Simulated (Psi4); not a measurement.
# wB97M-V/def2-SVP (core potential) run of InClF2 (SMILES [F][In]([F])[Cl]), part 2 of 2

Psi4 1.11. The steps go on from the part before.

## 3. The triplet, same level

The input, calc.inp:

```
memory 1600 MB

molecule m {
  0 3
  F      0.588200     0.614600     1.749600
  In     0.046700    -0.040500     0.025100
  F      0.831500    -1.720700    -0.482100
  Cl    -1.410900     1.086300    -1.312800
  symmetry c1
  no_reorient
  no_com
}

set reference uks
set puream true
set e_convergence 1e-09
set d_convergence 1e-08
set scf_type pk
set dft_radial_points 99
set dft_spherical_points 590
set maxiter 100

energy('wb97m-v/def2-SVP')
print_variables()
```

Started as:

```
$ psi4 -n 1 calc.inp calc.out
```

calc.out:

```text
Psi4 1.11 release

   => Loading Basis Set <=

    Name: DEF2-SVP
    Role: ORBITAL
    Keyword: BASIS

    !!!  WARNING: ECP capability is in beta. Please check occupations closely.  !!!

         ---------------------------------------------------------
                                   SCF
                              UKS Reference
                        1 Threads,   1525 MiB Core
         ---------------------------------------------------------

  ==> Geometry <==

    Molecular point group: c1
    Full point group: C1

    Geometry (in Angstrom), charge = 0, multiplicity = 3:

       Center              X                  Y                   Z               Mass
    ------------   -----------------  -----------------  -----------------  -----------------
         F            0.588200000000     0.614600000000     1.749600000000    18.998403162730
         IN           0.046700000000    -0.040500000000     0.025100000000   114.903878776000
         F            0.831500000000    -1.720700000000    -0.482100000000    18.998403162730
         CL          -1.410900000000     1.086300000000    -1.312800000000    34.968852682000

  Running in c1 symmetry.

  Rotational constants: A =      0.16904  B =      0.07746  C =      0.05312 [cm^-1]
  Rotational constants: A =   5067.65396  B =   2322.09171  C =   1592.47137 [MHz]
  Nuclear repulsion =  244.158990462678702

  Charge       = 0
  Multiplicity = 3
  Electrons    = 56
  Nalpha       = 29
  Nbeta        = 27

  ==> Algorithm <==

  SCF Algorithm Type is PK.
  DIIS enabled.
  MOM disabled.
  Fractional occupation disabled.
  Guess Type is SAD.
  Energy threshold   = 1.00e-09
  Density threshold  = 1.00e-08
  Integral threshold = 1.00e-12

  ==> Primary Basis <==

  Basis Set: DEF2-SVP
    Blend: DEF2-SVP
    Number of shells: 30
    Number of basis functions: 72
    Number of Cartesian functions: 77
    Spherical Harmonics?: true
    Max angular momentum: 2

  Core potential: DEF2-SVP
    Number of shells: 4
    Number of ECP primitives: 18
    Number of ECP core electrons: 28
    Max angular momentum: 3

  ==> DFT Potential <==

   => LibXC <=

    Version 7.1.2

   => Composite Functional: WB97M-V <=

    wB97M-V Hyb-GGA Exchange-Correlation Functional

    Deriv               =              1
    GGA                 =           TRUE
    Meta                =           TRUE

    Exchange Hybrid     =           TRUE
    MP2 Hybrid          =          FALSE

   => Exchange-Correlation Functionals <=

    1.0000   wB97M-V exchange-correlation functional

   => Exact (HF) Exchange <=

    0.8500            HF,LR [omega = 0.3000]
    0.1500               HF

   => LibXC Density Thresholds  <==

    XC_HYB_MGGA_XC_WB97M_V:  1.00E-13

   => VV10 Non-Local Parameters <=

    VV10 B              =     6.0000E+00
    VV10 C              =     1.0000E-02

   => Molecular Quadrature <=

    Radial Scheme          =       TREUTLER
    Pruning Scheme         =           NONE
    Nuclear Scheme         =       TREUTLER

    Blocking Scheme        =         OCTREE
    BS radius alpha        =              1
    Pruning alpha          =              1
    Radial Points          =             99
    Spherical Points       =            590
    Total Points           =         223030
    Total Blocks           =           1724
    Max Points             =            256
    Max Functions          =             69
    Weights Tolerance      =       1.00E-15

  ==> Integral Setup <==

  Using in-core PK algorithm.
   Calculation information:
      Number of atoms:                   4
      Number of AO shells:              30
      Number of primitives:             65
      Number of atomic orbitals:        77
      Number of basis functions:        72

      Integral cutoff                 1.00e-12
      Number of threads:                 1

  Performing in-core PK
  Using 10363518 doubles for integral storage.
  We computed 88773 shell quartets total.
  Whereas there are 108345 unique shell quartets.

  Computing range-separated integrals for PK
  We computed 88773 wK shell quartets total.
  Whereas there are 108345 wK unique shell quartets.

  ==> DiskJK: Disk-Based J/K Matrices <==

    J tasked:                  Yes
    K tasked:                  Yes
    wK tasked:                 Yes
    Omega:               3.000E-01
    Memory [MiB]:              335
    Schwarz Cutoff:          1E-12

  Cached 100.0% of DFT collocation blocks in 0.790 [GiB].

  Minimum eigenvalue in the overlap matrix is 2.9407095046E-02.
  Reciprocal condition number of the overlap matrix is 8.8942779551E-03.
    Using symmetric orthogonalization.

  ==> Pre-Iterations <==

  SCF Guess: Superposition of Atomic Densities via on-the-fly atomic UHF (no occupation information).

   -------------------------
    Irrep   Nso     Nmo
   -------------------------
     A         72      72
   -------------------------
    Total      72      72
   -------------------------

  ==> Iterations <==

                        Total Energy        Delta E     RMS |[F,P]|

   @UKS iter SAD:  -847.97203177756853   -8.47972e+02   0.00000e+00
   @UKS iter   1:  -849.24618034901812   -1.27415e+00   1.01937e-02 ADIIS/DIIS
   @UKS iter   2:  -848.59893057722070    6.47250e-01   2.03714e-02 ADIIS/DIIS
   @UKS iter   3:  -849.45853749905086   -8.59607e-01   1.99033e-03 ADIIS/DIIS
   @UKS iter   4:  -849.47370212502301   -1.51646e-02   6.00935e-04 ADIIS/DIIS
   @UKS iter   5:  -849.47565197846768   -1.94985e-03   3.63209e-04 ADIIS/DIIS
   @UKS iter   6:  -849.47608957012358   -4.37592e-04   1.85233e-04 ADIIS/DIIS
   @UKS iter   7:  -849.47629838495527   -2.08815e-04   8.16585e-05 DIIS
   @UKS iter   8:  -849.47637137999084   -7.29950e-05   3.72966e-05 DIIS
   @UKS iter   9:  -849.47640267823579   -3.12982e-05   2.35493e-05 DIIS
   @UKS iter  10:  -849.47642325819754   -2.05800e-05   1.28195e-05 DIIS
   @UKS iter  11:  -849.47643253099397   -9.27280e-06   9.52323e-06 DIIS
   @UKS iter  12:  -849.47643789745348   -5.36646e-06   9.14049e-06 DIIS
   @UKS iter  13:  -849.47645090677975   -1.30093e-05   8.31035e-06 DIIS
   @UKS iter  14:  -849.47649120904362   -4.03023e-05   6.27662e-06 DIIS
   @UKS iter  15:  -849.47650091972628   -9.71068e-06   4.55805e-06 DIIS
   @UKS iter  16:  -849.47650855988138   -7.64016e-06   2.51576e-06 DIIS
   @UKS iter  17:  -849.47650941555605   -8.55675e-07   2.05329e-06 DIIS
   @UKS iter  18:  -849.47650984420397   -4.28648e-07   1.86339e-06 DIIS
   @UKS iter  19:  -849.47651046520650   -6.21003e-07   1.35377e-06 DIIS
   @UKS iter  20:  -849.47651089460567   -4.29399e-07   1.15062e-06 DIIS
   @UKS iter  21:  -849.47651099065092   -9.60453e-08   7.93033e-07 DIIS
   @UKS iter  22:  -849.47651102748159   -3.68307e-08   4.68195e-07 DIIS
   @UKS iter  23:  -849.47651103754379   -1.00622e-08   4.19688e-07 DIIS
   @UKS iter  24:  -849.47651104938654   -1.18428e-08   1.43471e-07 DIIS
   @UKS iter  25:  -849.47651105110572   -1.71917e-09   5.93309e-08 DIIS
   @UKS iter  26:  -849.47651105129444   -1.88720e-10   3.35413e-08 DIIS
   @UKS iter  27:  -849.47651105134287   -4.84306e-11   2.21286e-08 DIIS
   @UKS iter  28:  -849.47651105135242   -9.54969e-12   1.27025e-08 DIIS
   @UKS iter  29:  -849.47651105135878   -6.36646e-12   7.29494e-09 DIIS
  Energy and wave function converged.

  ==> Post-Iterations <==

   Electrons on quadrature grid:
      Nalpha   =   28.9999936114 ; deviation = -6.389e-06
      Nbeta    =   26.9999937439 ; deviation = -6.256e-06
      Ntotal   =   55.9999873553 ; deviation = -1.264e-05

   @Spin Contamination Metric:   7.330578141E-03
   @S^2 Expected:                2.000000000E+00
   @S^2 Observed:                2.007330578E+00
   @S   Expected:                1.000000000E+00
   @S   Observed:                1.000000000E+00

    Orbital Energies [Eh]
    ---------------------

    Alpha Occupied:

       1A   -101.981628     2A    -24.830867     3A    -24.830830
       4A     -9.782481     5A     -7.503467     6A     -7.485866
       7A     -7.481796     8A     -4.832517     9A     -3.229193
      10A     -3.229056    11A     -3.222499    12A     -1.203962
      13A     -1.201954    14A     -1.074925    15A     -0.897959
      16A     -0.897411    17A     -0.891342    18A     -0.891210
      19A     -0.888346    20A     -0.612534    21A     -0.586139
      22A     -0.545955    23A     -0.525336    24A     -0.488381
      25A     -0.464382    26A     -0.457127    27A     -0.449576
      28A     -0.447989    29A     -0.247638

    Alpha Virtual:

      30A      0.014797    31A      0.088946    32A      0.106385
      33A      0.194046    34A      0.216327    35A      0.279571
      36A      0.316383    37A      0.419158    38A      0.453525
      39A      0.465921    40A      0.541990    41A      0.577567
      42A      0.618837    43A      0.735248    44A      0.744866
      45A      0.800086    46A      0.802708    47A      0.868424
      48A      0.961529    49A      0.972907    50A      1.250775
      51A      1.376309    52A      1.387788    53A      1.401613
      54A      1.403108    55A      1.410493    56A      1.516648
      57A      1.815162    58A      1.904279    59A      3.243882
      60A      3.250273    61A      3.254210    62A      3.258265
      63A      3.264295    64A      3.274780    65A      3.274926
      66A      3.304533    67A      3.336664    68A      3.350578
      69A     16.053478    70A     16.812147    71A     17.016324
      72A     61.306820

    Beta Occupied:

       1A   -101.973444     2A    -24.824494     3A    -24.824456
       4A     -9.774990     5A     -7.480635     6A     -7.477364
       7A     -7.476228     8A     -4.828622     9A     -3.225802
      10A     -3.224262    11A     -3.219518    12A     -1.189732
      13A     -1.187643    14A     -1.025086    15A     -0.893162
      16A     -0.888651    17A     -0.886813    18A     -0.882773
      19A     -0.882164    20A     -0.581576    21A     -0.526019
      22A     -0.495893    23A     -0.457580    24A     -0.457259
      25A     -0.443163    26A     -0.442854    27A     -0.436342

    Beta Virtual:

      28A     -0.242924    29A     -0.014041    30A      0.023772
      31A      0.096824    32A      0.104692    33A      0.201427
      34A      0.224202    35A      0.298728    36A      0.331463
      37A      0.420572    38A      0.454282    39A      0.468871
      40A      0.560873    41A      0.603649    42A      0.639205
      43A      0.787631    44A      0.798449    45A      0.824346
      46A      0.850242    47A      0.893163    48A      0.974118
      49A      1.007376    50A      1.275126    51A      1.384450
      52A      1.398238    53A      1.406005    54A      1.413543
      55A      1.414524    56A      1.521612    57A      1.828945
      58A      1.916768    59A      3.254401    60A      3.259491
      61A      3.260393    62A      3.267077    63A      3.270119
      64A      3.282978    65A      3.287478    66A      3.319130
      67A      3.350652    68A      3.365063    69A     16.058344
      70A     16.814937    71A     17.019497    72A     61.307859

    Final Occupation by Irrep:
              A
    DOCC [    27 ]
    SOCC [     2 ]
    NA   [    29 ]
    NB   [    27 ]

  @UKS Final Energy:  -849.47651105135878

   => Energetics <=

    Nuclear Repulsion Energy =            244.1589904626787018
    One-Electron Energy =               -1735.8642126287090832
    Two-Electron Energy =                 690.9398798622348750
    DFT Exchange-Correlation Energy =     -48.9370419700561925
    Empirical Dispersion Energy =           0.0000000000000000
    VV10 Nonlocal Energy =                  0.2258732224928860
    Total Energy =                       -849.4765110513587842

  UHF NO Occupations:
  HONO-2 :   27  A 1.9979024
  HONO-1 :   28  A 1.0000000
  HONO-0 :   29  A 1.0000000
  LUNO+0 :   30  A 0.0020976
  LUNO+1 :   31  A 0.0009658
  LUNO+2 :   32  A 0.0003112
  LUNO+3 :   33  A 0.0000924

Computation Completed

Properties will be evaluated at   0.000000,   0.000000,   0.000000 [a0]

Properties computed using the SCF density matrix

 Multipole Moments:

 ------------------------------------------------------------------------------------
     Multipole            Electronic (a.u.)      Nuclear  (a.u.)        Total (a.u.)
 ------------------------------------------------------------------------------------

 L = 1.  Multiply by 2.5417464519 to convert [e a0] to [Debye]
 Dipole X            :         17.8978439          -19.3267960           -1.4289521
 Dipole Y            :        -13.3738439           14.4785147            1.1046708
 Dipole Z            :         18.3093510          -19.6210264           -1.3116754
 Magnitude           :                                                    2.2321949

 ------------------------------------------------------------------------------------

	total time  =        177 seconds =       2.95 minutes

  Variable Map:
  ----------------------------------------------------------------------------
  "CURRENT ENERGY"              =>    -849.476511051359
  "CURRENT REFERENCE ENERGY"    =>    -849.476511051359
  "DD SOLVATION ENERGY"         =>       0.000000000000
  "DFT FUNCTIONAL TOTAL ENERGY" =>    -849.476511051359
  "DFT TOTAL ENERGY"            =>    -849.476511051359
  "DFT VV10 ENERGY"             =>       0.225873222493
  "DFT XC ENERGY"               =>     -48.937041970056
  "GRID ELECTRONS ALPHA"        =>      28.999993611366
  "GRID ELECTRONS BETA"         =>      26.999993743946
  "GRID ELECTRONS TOTAL"        =>      55.999987355313
  "NUCLEAR REPULSION ENERGY"    =>     244.158990462679
  "ONE-ELECTRON ENERGY"         =>   -1735.864212628709
  "PCM POLARIZATION ENERGY"     =>       0.000000000000
  "PE ENERGY"                   =>       0.000000000000
  "SCF ITERATION ENERGY"        =>    -849.476511051359
  "SCF ITERATIONS"              =>      29.000000000000
  "SCF TOTAL ENERGY"            =>    -849.476511051359
  "TWO-ELECTRON ENERGY"         =>     690.939879862235
  "XC GRID RADIAL POINTS"       =>      99.000000000000
  "XC GRID SPHERICAL POINTS"    =>     590.000000000000
  "XC GRID TOTAL POINTS"        =>  223030.000000000000

  Array Variable Map:
  ----------------------------------------------------------------------------
  "CURRENT DIPOLE"              =>      -1.428952094777 ... -1.311675384630 1 by 3
  "SCF DIPOLE"                  =>      -1.428952094777 ... -1.311675384630 1 by 3
  "SCF TOTAL ENERGIES"          =>    -847.972031777569 ... -849.476511051359 1 by 30

    Psi4 run time: 0:02:56.67
```

Wall time 3 min (1 thread of Intel Xeon Platinum 8175M at 2.50GHz (Skylake/Cascade Lake), shared host); peak memory 1.1 GiB.

## 4. Summary of results

What follows sums up all 2 parts.

Level: wB97M-V/def2-SVP (core potential).

| quantity | value |
| --- | --- |
| singlet: total energy | -849.68124 Eh |
| singlet: dipole moment | 1.16 D |
| singlet: HOMO energy | -11.99 eV |
| singlet: LUMO energy | -0.92 eV |
| singlet: HOMO–LUMO gap | 11.06 eV |
| triplet: total energy | -849.47651 Eh |
| triplet: dipole moment | 5.67 D |
| triplet: HOMO energy (highest over α and β) | -6.74 eV |
| triplet: LUMO energy (lowest over α and β) | -6.61 eV |
| triplet: ⟨S²⟩ | 2.007 |
| vertical energy of the triplet above the singlet | 5.571 eV |

At this shape the triplet lies 5.57 eV (128 kcal/mol) above the singlet.
